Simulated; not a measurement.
**C4H3BrS: geometry optimisation**

The task: find the minimum of C4H3BrS nearest to the start.

Computed with an electronic-structure code. Level: RKS PBE0-D4/def2-SVPD.

## Step 1: The starting structure

SMILES `Brc1ccsc1`, 9 atoms, charge 0, spin multiplicity 1.

Atoms are counted from 1 here; the program's logs count them from 0.

Bond lengths: Br1–C2 1.895 Å, C2–C3 1.430 Å, C2–C6 1.380 Å, C3–C4 1.379 Å, C3–H7 1.096 Å, C4–S5 1.735 Å, C4–H8 1.095 Å, S5–C6 1.733 Å, C6–H9 1.094 Å. Angles: Br1–C2–C3 122.8°, Br1–C2–C6 123.2°, C3–C2–C6 114.1°, C2–C3–C4 111.5°, C2–C3–H7 124.2°, C4–C3–H7 124.3°, C3–C4–S5 111.9°, C3–C4–H8 128.3°, S5–C4–H8 119.8°, C4–S5–C6 92.1°, C2–C6–S5 110.4°, C2–C6–H9 128.4°, S5–C6–H9 121.2°.

Geometry (Å):

```xyz
9
charge 0, multiplicity 1
Br    0.1079    0.3034    2.7618
C    -0.0276    0.2167    0.8734
C     0.4972   -0.8717    0.1094
C     0.2708   -0.6970   -1.2396
S    -0.5747    0.7820   -1.5673
C    -0.6387    1.1942    0.1149
H     1.0144   -1.7355    0.5428
H     0.5538   -1.3568   -2.0665
H    -1.1146    2.1186    0.4542
```

## Step 2: Relaxation

Input file input.yaml:

```yaml
crystal:
  periodic: [false, false, false]
  atoms:
    - { symbol: Br, position_ang: [0.107926, 0.303354, 2.761791] }
    - { symbol: C, position_ang: [-0.027586, 0.216691, 0.873381] }
    - { symbol: C, position_ang: [0.49718, -0.871692, 0.109362] }
    - { symbol: C, position_ang: [0.27082, -0.696978, -1.239619] }
    - { symbol: S, position_ang: [-0.574747, 0.781989, -1.56726] }
    - { symbol: C, position_ang: [-0.638713, 1.194167, 0.114883] }
    - { symbol: H, position_ang: [1.01438, -1.735545, 0.542754] }
    - { symbol: H, position_ang: [0.553811, -1.356839, -2.066458] }
    - { symbol: H, position_ang: [-1.11457, 2.118553, 0.454166] }
basis:
  gaussian: { orbitals: def2-SVPD }
hamiltonian:
  xc: pbe0
  dispersion: d4
output:
  forces: true
relax:
  f_tol: 0.003
  max_steps: 120
```

Run with:

```
dft run input.yaml --threads 1 --pin off --max-ram 2560MiB --backend cpu --events-out ev --progress --plain --runs-dir out
```

What it wrote:

```text
Warning: RAYON_NUM_THREADS=1 ignored (pool sized by the plan → 1); use --threads N
The last accepted step is kept in <dir> (removed where the run ends without a failure and the disk answers)
Engine: dft, aarch64-unknown-linux-gnu
Functional definition: PBE0
  parameter a = 0.25
  parameter kappa = 0.804
  parameter beta = 0.06672455060314922
  exchange = (1 - a)*pbe_x(kappa = kappa, mu = beta*pi^2/3) + a*exact_x
  correlation = pbe_c(beta = beta)
1838 factors; integrals over basis functions are off by at most 3.2e-4 eV
mean field evaluation 1: about -85039.9924 eV, gradient 5.1e1 eV
mean field evaluation 2: about -85029.6045 eV, gradient 8.0e1 eV
mean field evaluation 4: about -85046.5720 eV, gradient 7.1e0 eV
mean field evaluation 8: about -85046.7217 eV, gradient 9.5e-2 eV
mean field evaluation 16: about -85046.7217 eV, gradient 5.3e-5 eV
mean field -85046.72170886 eV, -3125.4093760622 hartree, gradient 5.3e-5 eV, S^2 0.000000; 0 other end points of the search recorded, 0 dependent functions left out
the calculation of the forces begins
reference -85046.72175703 eV, -3125.4093778323 hartree; 39, 39 occupied and 133, 133 virtual orbitals, 1838 factors
relax step   1: F+E_penalty+E_count = -85046.98085095 eV  Δ(F+E_penalty+E_count) = +0.000e0 eV  max|allowed force component| = 4.942e-1 eV/Å  Δτ_max = 0.0000 Å  (28 SCF iters, accepted)
these checks for a lower state are left out or cut short: starts, cluster_reference, orbital_swaps, neighbouring_geometries, increment
1838 factors; integrals over basis functions are off by at most 3.1e-4 eV
mean field -85046.74016112 eV, -3125.4100541703 hartree, gradient 1.6e-5 eV, S^2 0.000000; 0 other end points of the search recorded, 0 dependent functions left out
the calculation of the forces begins
reference -85046.74020917 eV, -3125.4100559362 hartree; 39, 39 occupied and 133, 133 virtual orbitals, 1838 factors
relax step   2: F+E_penalty+E_count = -85047.00028167 eV  Δ(F+E_penalty+E_count) = -1.943e-2 eV  max|allowed force component| = 2.331e-1 eV/Å  Δτ_max = 0.0172 Å  (32 SCF iters, accepted)
these checks for a lower state are left out or cut short: starts, cluster_reference, orbital_swaps, neighbouring_geometries, increment
1838 factors; integrals over basis functions are off by at most 3.1e-4 eV
mean field -85046.74228062 eV, -3125.4101320604 hartree, gradient 1.6e-5 eV, S^2 0.000000; 0 other end points of the search recorded, 0 dependent functions left out
the calculation of the forces begins
reference -85046.74232864 eV, -3125.4101338251 hartree; 39, 39 occupied and 133, 133 virtual orbitals, 1838 factors
relax step   3: F+E_penalty+E_count = -85047.00275055 eV  Δ(F+E_penalty+E_count) = -2.469e-3 eV  max|allowed force component| = 6.537e-2 eV/Å  Δτ_max = 0.0061 Å  (32 SCF iters, accepted)
these checks for a lower state are left out or cut short: starts, cluster_reference, orbital_swaps, neighbouring_geometries, increment
1838 factors; integrals over basis functions are off by at most 3.1e-4 eV
mean field evaluation 32: about -85046.7171 eV, gradient 1.0e0 eV
mean field -85046.74232063 eV, -3125.4101335308 hartree, gradient 1.6e-5 eV, S^2 0.000000; 0 other end points of the search recorded, 0 dependent functions left out
the calculation of the forces begins
reference -85046.74236865 eV, -3125.4101352955 hartree; 39, 39 occupied and 133, 133 virtual orbitals, 1838 factors
relax step   4: F+E_penalty+E_count = -85047.00280439 eV  Δ(F+E_penalty+E_count) = -5.384e-5 eV  max|allowed force component| = 2.009e-2 eV/Å  Δτ_max = 0.0040 Å  (32 SCF iters, accepted)
these checks for a lower state are left out or cut short: starts, cluster_reference, orbital_swaps, neighbouring_geometries, increment
1838 factors; integrals over basis functions are off by at most 3.1e-4 eV
mean field -85046.74239064 eV, -3125.4101361037 hartree, gradient 1.6e-5 eV, S^2 0.000000; 0 other end points of the search recorded, 0 dependent functions left out
the calculation of the forces begins
reference -85046.74243866 eV, -3125.4101378684 hartree; 39, 39 occupied and 133, 133 virtual orbitals, 1838 factors
relax step   5: F+E_penalty+E_count = -85047.00286950 eV  Δ(F+E_penalty+E_count) = -6.511e-5 eV  max|allowed force component| = 2.093e-3 eV/Å  Δτ_max = 0.0028 Å  (34 SCF iters, accepted)
1838 factors; integrals over basis functions are off by at most 3.1e-4 eV
mean field evaluation 64: about -85046.7424 eV, gradient 6.1e-5 eV
mean field -85046.74239064 eV, -3125.4101361037 hartree, gradient 1.6e-5 eV, S^2 0.000000; 1 other end points of the search recorded, 0 dependent functions left out
the calculation of the forces begins
reference -85046.74243866 eV, -3125.4101378684 hartree; 39, 39 occupied and 133, 133 virtual orbitals, 1838 factors
Total energy: -85047.00291752 eV, -3125.4197102898 hartree
Atom 0 at     0.107320     0.300021     2.740041 Å, force    -0.000087     0.000184    -0.000052 eV/Å
Atom 1 at    -0.028085     0.217013     0.868923 Å, force     0.000372    -0.000539     0.000614 eV/Å
Atom 2 at     0.493489    -0.865164     0.106231 Å, force    -0.000219     0.000175    -0.000514 eV/Å
Atom 3 at     0.267835    -0.690333    -1.231037 Å, force    -0.000370     0.001015     0.001492 eV/Å
Atom 4 at    -0.569977     0.775815    -1.553513 Å, force    -0.000756     0.000539    -0.002093 eV/Å
Atom 5 at    -0.633391     1.184396     0.114046 Å, force     0.000429    -0.000879    -0.000904 eV/Å
Atom 6 at     1.006940    -1.722451     0.537774 Å, force     0.000544    -0.000955     0.001124 eV/Å
Atom 7 at     0.550765    -1.348715    -2.049361 Å, force    -0.000222     0.000761    -0.000016 eV/Å
Atom 8 at    -1.106395     2.103118     0.449896 Å, force     0.000309    -0.000301     0.000349 eV/Å
Dipole moment:     0.013602    -0.069676    -0.255364 e Å
```

It took 86 s on 1 thread of Arm Neoverse V2, shared host; peak memory 0.56 GiB.

Step by step:

```
step  energy from step 1 (eV)  largest force component (eV/Å)
   1                   0.0000                          0.4942
   2                  -0.0194                          0.2331
   3                  -0.0219                          0.0654
   4                  -0.0220                          0.0201
   5                  -0.0220                          0.0021
```

Bond lengths before and after, largest changes first:

```
  bond  before (Å)  after (Å)  change (Å)
Br1–C2       1.895      1.878      -0.017
 C4–S5       1.735      1.719      -0.016
 S5–C6       1.733      1.718      -0.015
 C2–C6       1.380      1.368      -0.012
 C3–C4       1.379      1.367      -0.012
 C3–H7       1.096      1.088      -0.008
 C4–H8       1.095      1.088      -0.007
 C6–H9       1.094      1.087      -0.007
```

## Step 3: Outcome

```
             quantity      value
        energy gained  0.0220 eV
root mean square move    0.015 Å
        dipole moment     1.27 D
```

Bond lengths: Br1–C2 1.878 Å, C2–C3 1.423 Å, C2–C6 1.368 Å, C3–C4 1.367 Å, C3–H7 1.088 Å, C4–S5 1.719 Å, C4–H8 1.088 Å, S5–C6 1.718 Å, C6–H9 1.087 Å. Angles: Br1–C2–C3 122.8°, Br1–C2–C6 123.4°, C3–C2–C6 113.8°, C2–C3–C4 111.5°, C2–C3–H7 124.0°, C4–C3–H7 124.5°, C3–C4–S5 111.9°, C3–C4–H8 128.0°, S5–C4–H8 120.1°, C4–S5–C6 92.2°, C2–C6–S5 110.6°, C2–C6–H9 128.3°, S5–C6–H9 121.1°. No frequencies were computed here.
